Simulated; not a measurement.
# 6 CH4 in a periodic box: molecular dynamics, part 2 of 3

The plan is to see how the packed molecules move, order and perhaps react. The start is relaxed first. Runs: 300 steps of 0.5 fs under a Langevin thermostat at 500 K; 400 steps of 0.75 fs at constant energy, with velocities drawn for 500 K. The molecules were packed at random to 0.423 g/cm³.

DFT PBE+D3(BJ), plane waves, PAW, scalar-relativistic, no spin polarisation.

### 4 Run 1

300 steps of 0.5 fs under a Langevin thermostat at 500 K, from the relaxed start.

Input file input.yaml:

```yaml
accuracy: low
crystal:
  lattice:
    - [7.230427, 0.0, 0.0]
    - [0.0, 7.230427, 0.0]
    - [0.0, 0.0, 7.230427]
  atoms:
    - { symbol: C, position: [0.53407375, 0.13609479, 0.59092359] }
    - { symbol: H, position: [0.41220441, 0.12329166, 0.50089032] }
    - { symbol: H, position: [0.49059175, 0.1267367, 0.73549453] }
    - { symbol: H, position: [0.60220941, 0.26882861, 0.56649236] }
    - { symbol: H, position: [0.63092715, 0.02296045, 0.56026511] }
    - { symbol: C, position: [0.81511173, 0.88122014, 0.22337312] }
    - { symbol: H, position: [0.89747252, 0.97434897, 0.30913892] }
    - { symbol: H, position: [0.72683817, 0.79600015, 0.3113329] }
    - { symbol: H, position: [0.90758711, 0.79221768, 0.14339346] }
    - { symbol: H, position: [0.72899197, 0.96213291, 0.1284784] }
    - { symbol: C, position: [0.43665052, 0.72905074, 0.78574346] }
    - { symbol: H, position: [0.51054554, 0.80938477, 0.89255518] }
    - { symbol: H, position: [0.35393856, 0.6198773, 0.85203652] }
    - { symbol: H, position: [0.53779239, 0.66655906, 0.69023443] }
    - { symbol: H, position: [0.34586253, 0.8218274, 0.7084036] }
    - { symbol: C, position: [1.05183603, 0.18072735, -0.06119625] }
    - { symbol: H, position: [1.00342704, 0.31983472, -0.09545655] }
    - { symbol: H, position: [0.9912703, 0.08009716, -0.15764417] }
    - { symbol: H, position: [1.00788844, 0.14678406, 0.07939178] }
    - { symbol: H, position: [1.20316877, 0.17500409, -0.06887691] }
    - { symbol: C, position: [0.35047429, 0.59161203, 0.27619745] }
    - { symbol: H, position: [0.39386958, 0.49124999, 0.38269406] }
    - { symbol: H, position: [0.42128289, 0.5585349, 0.14587715] }
    - { symbol: H, position: [0.38913033, 0.7324186, 0.31910289] }
    - { symbol: H, position: [0.20008133, 0.58479351, 0.2568475] }
    - { symbol: C, position: [0.79260339, 0.41250269, 0.25978142] }
    - { symbol: H, position: [0.75145118, 0.48934729, 0.38426979] }
    - { symbol: H, position: [0.72977547, 0.2750838, 0.26280865] }
    - { symbol: H, position: [0.9440374, 0.39988195, 0.2546904] }
    - { symbol: H, position: [0.74428931, 0.48819553, 0.13676598] }
basis:
  ecutwfc: 420.0
kpoints:
  mp_grid: { grid: [1, 1, 1] }
hamiltonian:
  xc: pbe
  dispersion: d3bj
scf:
  occupations: { method: fermi_dirac, width: 0.05 }
  lower_state_search: "off"
md:
  timestep: 0.5
  n_steps: 300
  ensemble: nvt_langevin
  temperature: 500.0
  initial_velocities: maxwell_boltzmann
  seed: 201603
  friction: 0.02
```

Launch:

```sh
dft run input.yaml --threads 1 --pin off --max-ram 3072MiB --backend cpu --events-out ev --progress --plain --runs-dir out
```

The log of the run (excerpt; [...] marks lines left out):

```text
Warning: md: disabling space-group detection — thermal motion breaks the input geometry's symmetry, so no spatial operation reduces the k-mesh or symmetrises the density; time reversal is kept, so that k and −k are solved as one point where they differ and the mesh holds both, and exact [...]
Warning: RAYON_NUM_THREADS=1 ignored (pool sized by the plan → 1); use --threads N
[...]
Pseudopotentials: kind: paw
Pseudopotential: C, paw, valence charge 4, recommended cutoff 420 eV (normal), C.paw
Pseudopotential: H, paw, valence charge 1, recommended cutoff 420 eV (normal), H.paw
Functional definition: PBE
[...]
Bands: 54, of which v1, the nominal top of the filled ones, is band 24 counted from 1 (23 counted from 0)
Symmetry: 1 space group operations
k-points: 1
[...]
SCF iter   1: F=—  HF=-1894.669179 eV  |F-HF|=—  |Δ(HF+E_count)|=         —  Δρ=1.97e-3  dr2=2.39e-2  ethr=1.77e-3  ⟨swp⟩=6.0  Hψ=265  notcnv=0  defer=12
[...]
md step     0: t =     0.00 fs  T =   483.3 K  F+E_penalty+E_count = -1894.68024388 eV  E_kin = 1.874270 eV  (8 SCF iters)
[...]
md step     2: t =     1.00 fs  T =   433.1 K  F+E_penalty+E_count = -1894.43431669 eV  E_kin = 1.679570 eV  (7 SCF iters)
[...]
md step     3: t =     1.50 fs  T =   367.1 K  F+E_penalty+E_count = -1894.19881358 eV  E_kin = 1.423572 eV  (7 SCF iters)
```

### 5 The output, continued: dynamics from the start

The log, continued (excerpt; [...] marks lines left out):

```text
md step     4: t =     2.00 fs  T =   326.5 K  F+E_penalty+E_count = -1893.98031443 eV  E_kin = 1.266255 eV  (7 SCF iters)
[...]
md step    20: t =    10.00 fs  T =   377.3 K  F+E_penalty+E_count = -1894.14589644 eV  E_kin = 1.463030 eV  (7 SCF iters)
[...]
md step    36: t =    18.00 fs  T =   304.7 K  F+E_penalty+E_count = -1893.69018893 eV  E_kin = 1.181680 eV  (5 SCF iters)
[...]
  atom   3  H      0.70225014     0.73535012     1.86405879
  atom   4  H     -0.34507376     1.38379138    -0.60295299
  atom   5  H     -0.13766540    -1.60985122     0.91100363
  atom   6  C      0.13442054     0.53983196     0.84446201
  atom   7  H     -0.01117486    -0.44824941    -0.33861776
  atom   8  H     -1.11577356    -0.53331339     0.83922244
[...]
--- MD trajectory: 300 steps, t = 0.0 → 150.0 fs ---
  final state: T = 420.5 K   F+E_penalty+E_count = -1893.58449890 eV   E_kin = 1.630439 eV
```

It took 7.5 min on 1 thread of Arm Neoverse V1, shared host; peak memory 0.41 GiB.

### 6 Frames and traces

One step in 16; energies are changes from step 0; msd is the mean square displacement from the start, the centre of mass held:

```csv
time (fs),T (K),potential energy change (meV/atom),msd H (Å²),msd C (Å²)
0.0,483,0.0,0.000,0.000
8.0,240,37.1,0.024,0.005
16.0,337,25.9,0.053,0.022
24.0,405,19.6,0.092,0.048
32.0,394,31.6,0.189,0.079
40.0,495,22.1,0.297,0.117
48.0,412,46.7,0.443,0.157
56.0,638,31.7,0.640,0.183
64.0,543,37.8,0.840,0.222
72.0,462,51.4,1.028,0.265
80.0,617,28.5,1.224,0.299
88.0,506,41.5,1.409,0.322
96.0,508,39.8,1.577,0.341
104.0,560,36.3,1.757,0.372
112.0,502,35.2,1.887,0.418
120.0,508,28.1,1.964,0.443
128.0,482,38.6,2.091,0.495
136.0,464,35.7,2.089,0.585
144.0,528,33.9,2.199,0.659
150.0,420,36.5,2.397,0.691
```

time (fs), T (K) and a bar:
```
      0.0        483 ###############
      6.5        278 
     13.0        408 #########
     19.5        280 
     26.0        403 #########
     32.5        432 ###########
     39.0        481 ###############
     45.5        452 #############
     52.0        528 ##################
     58.5        465 #############
     65.0        584 ######################
     71.5        442 ############
     78.5        694 ##############################
     85.0        525 ##################
     91.5        534 ##################
     98.0        440 ############
    104.5        572 #####################
    111.0        506 ################
    117.5        452 #############
    124.0        484 ###############
    130.5        543 ###################
    137.0        485 ###############
    143.5        532 ##################
    150.0        420 ##########
```

Pair distribution over the second half of the run:

```csv
r (Å),g H–H,g C–H,g C–C
0.68,0.00,0.00,0.00
0.84,0.00,0.00,0.00
1.00,0.00,10.41,0.00
1.16,0.00,15.59,0.00
1.32,0.00,0.03,0.00
1.48,0.05,0.00,0.00
1.64,1.70,0.00,0.00
1.80,4.86,0.00,0.00
1.96,1.18,0.00,0.00
2.12,0.37,0.00,0.00
2.28,0.59,0.00,0.00
2.44,0.68,0.01,0.00
2.60,0.73,0.20,0.00
2.76,0.93,0.47,0.00
2.92,0.84,0.93,0.00
3.08,0.68,1.30,0.00
3.24,0.83,1.51,0.22
3.40,0.85,1.21,1.20
3.56,0.90,1.00,0.77
```

First peaks of g(r) (not always the tallest), and, where a minimum follows, the mean number of second-named atoms round a first-named one up to the next minimum:

```csv
pair,peak (Å),height,minimum (Å),neighbours
H–H,1.80,4.9,2.12,3.2
C–H,1.08,22.3,1.40,4.0
```

### 7 Positions and forces

Extended XYZ, with forces in eV/Å:

```xyz
30
Lattice="7.230 0.000 0.000 0.000 7.230 0.000 0.000 0.000 7.230" Properties=species:S:1:pos:R:3:forces:R:3 pbc="T T T" time_fs=50.0 T=452 dE=1.1281
C     3.901    1.161    4.517    0.057   -1.362    0.819
H     3.493    1.372    3.573   -1.277    0.752   -1.240
H     3.173    0.721    5.227    0.041    0.851   -0.218
H     4.473    2.017    4.864    0.186   -0.118    0.340
H     4.472    0.278    4.259    1.119   -0.143    0.220
C     5.865    6.601    1.322   -1.462   -0.521    0.164
H     6.710    7.055    1.776    0.577    0.967    0.802
H     5.172    6.183    2.094    0.903   -0.493   -0.424
H     6.326    5.930    0.601   -0.556   -0.614   -0.082
H     5.183    7.294    0.828    0.459    0.252   -0.407
C     3.492    4.790    6.146   -0.414    0.330   -0.233
H     4.176    4.567    6.998   -0.090    0.550   -0.839
H     2.657    4.109    6.299   -0.366   -0.189   -0.063
H     3.883    4.566    5.129    0.243    0.162    0.678
H     3.060    5.832    6.146    0.646   -0.832    0.246
C     7.727    1.339   -0.747    0.512   -3.941   -0.579
H     7.686    2.355   -0.782   -0.182    3.122   -0.128
H     7.008    0.888   -1.504    0.878    0.470    0.703
H     7.421    0.983    0.250    0.260    0.168   -0.359
H     8.799    1.008   -0.963   -1.382    0.294    0.242
C     2.348    4.365    2.109   -0.940   -0.092   -0.677
H     1.596    3.865    2.721   -0.010    0.142    0.102
H     3.146    3.707    1.880    0.806   -1.026   -0.162
H     2.795    5.202    2.584    0.211    1.022    0.780
H     1.936    4.690    1.148   -0.284    0.026    0.157
C     5.709    2.857    1.707   -0.121   -0.442   -0.143
H     5.521    2.877    2.784   -1.467   -0.232   -0.012
H     5.564    1.839    1.222    0.448    1.547    0.854
H     6.715    3.183    1.881    1.385   -0.276   -1.081
H     5.243    3.662    1.115   -0.180   -0.376    0.539
30
Lattice="7.230 0.000 0.000 0.000 7.230 0.000 0.000 0.000 7.230" Properties=species:S:1:pos:R:3:forces:R:3 pbc="T T T" time_fs=100.0 T=525 dE=1.1432
C     3.843    0.915    4.749    1.769   -1.271   -1.089
H     4.444    1.200    3.781   -0.865   -0.295    1.786
H     3.173    0.059    4.392   -0.124    1.695    0.589
H     3.513    1.853    5.282   -0.293   -1.311   -0.705
H     4.534    0.304    5.431   -0.448    1.093   -0.735
C     5.508    6.464    0.961   -0.418   -1.633    1.329
H     5.487    7.001    1.926   -0.102   -0.379    0.007
H     4.518    5.920    0.843    1.075    0.709    0.078
H     6.323    5.654    1.048   -0.909    1.425   -0.619
H     5.610    7.264    0.245    0.368   -0.182   -0.749
C     3.565    4.428    5.834   -0.344    1.058    0.409
H     4.512    3.956    6.098   -0.156   -0.236    0.620
H     2.683    3.788    5.882    0.163   -0.356    0.239
H     3.712    4.656    4.787   -0.162    0.587   -0.467
H     3.344    5.351    6.463    0.518   -1.000   -0.933
C     7.680    1.654   -0.834   -0.268    0.383    0.476
H     8.247    2.591   -0.618   -0.737   -0.340   -0.261
H     6.657    1.773   -1.269    0.471    0.366    0.923
H     7.732    1.021    0.075   -0.372    0.258   -0.458
H     8.181    1.149   -1.620    1.010   -0.707   -0.839
C     2.275    4.507    2.073   -0.805    0.957    0.168
H     1.338    4.083    2.520    0.856    0.043   -0.262
H     3.201    3.957    2.352   -0.650    0.276   -0.290
H     2.316    5.570    2.418    0.243   -0.624    0.208
H     2.114    4.648    0.987    0.229   -0.622    0.305
C     5.846    2.897    1.578    2.334   -0.942    2.781
H     5.810    1.873    1.976   -0.620   -0.111   -0.741
H     5.084    3.244    0.942   -0.816    0.265   -0.827
H     6.892    2.994    1.286   -0.177    0.142   -1.004
H     5.931    3.406    2.545   -0.772    0.753    0.058
30
Lattice="7.230 0.000 0.000 0.000 7.230 0.000 0.000 0.000 7.230" Properties=species:S:1:pos:R:3:forces:R:3 pbc="T T T" time_fs=150.0 T=420 dE=1.0957
C     3.768    0.843    4.775    0.542   -0.918   -2.876
H     4.818    0.862    4.365   -0.820    0.347    0.454
H     3.144    0.325    3.932    0.702    0.735    1.864
H     3.401    1.796    5.051   -0.345    1.384   -0.603
H     3.799    0.401    5.730   -0.138   -1.610    0.911
C     5.077    6.368    0.677    0.134    0.540    0.845
H     5.631    6.689    1.577   -0.011   -0.448   -0.339
H     4.231    5.768    0.886   -1.116   -0.533    0.839
H     5.582    5.769   -0.028    1.451   -0.592   -0.742
H     4.723    7.228    0.162   -0.287    1.021   -0.443
C     3.580    4.413    5.624    0.262    0.518   -1.660
H     4.191    3.793    6.227   -0.174   -1.274    1.271
H     2.944    3.891    4.862    0.381    0.367    1.057
H     4.420    4.841    5.069   -0.163    0.594   -0.598
H     3.111    5.233    6.163   -0.296   -0.208    0.087
C     7.498    1.735   -1.109    1.237    0.481   -1.565
H     8.122    2.530   -0.666   -0.251   -0.080   -0.079
H     6.467    2.032   -1.155   -0.643    0.223    0.191
H     7.628    0.838   -0.524   -0.006   -0.514    0.090
H     7.847    1.603   -2.189   -0.259   -0.115    1.282
C     2.014    4.688    2.534   -2.107    0.385    0.237
H     1.782    3.720    3.112    0.887    1.250   -1.075
H     2.994    5.159    2.525    0.423   -0.656    0.317
H     1.346    5.462    2.992    0.332   -0.390    0.100
H     1.615    4.695    1.496    0.358   -0.589    0.318
C     6.075    2.662    1.936   -0.294   -0.792    0.402
H     5.760    1.903    1.207   -0.373    0.590   -0.444
H     5.225    3.393    2.185    1.173   -1.263    0.075
H     6.934    3.200    1.514   -0.129   -0.044    0.177
H     6.429    1.910    2.721   -0.471    1.592   -0.093
```

Reading of run 1. Against a set 500 K the second half averages 511 K with a spread of 55 K (in equilibrium 30 atoms would scatter by about 75 K, over a far longer run). Over the second half H atoms stand 1.3 Å (root mean square) from where they began, and the farthest move is 2.7 Å.

[end of part 2 of 3]
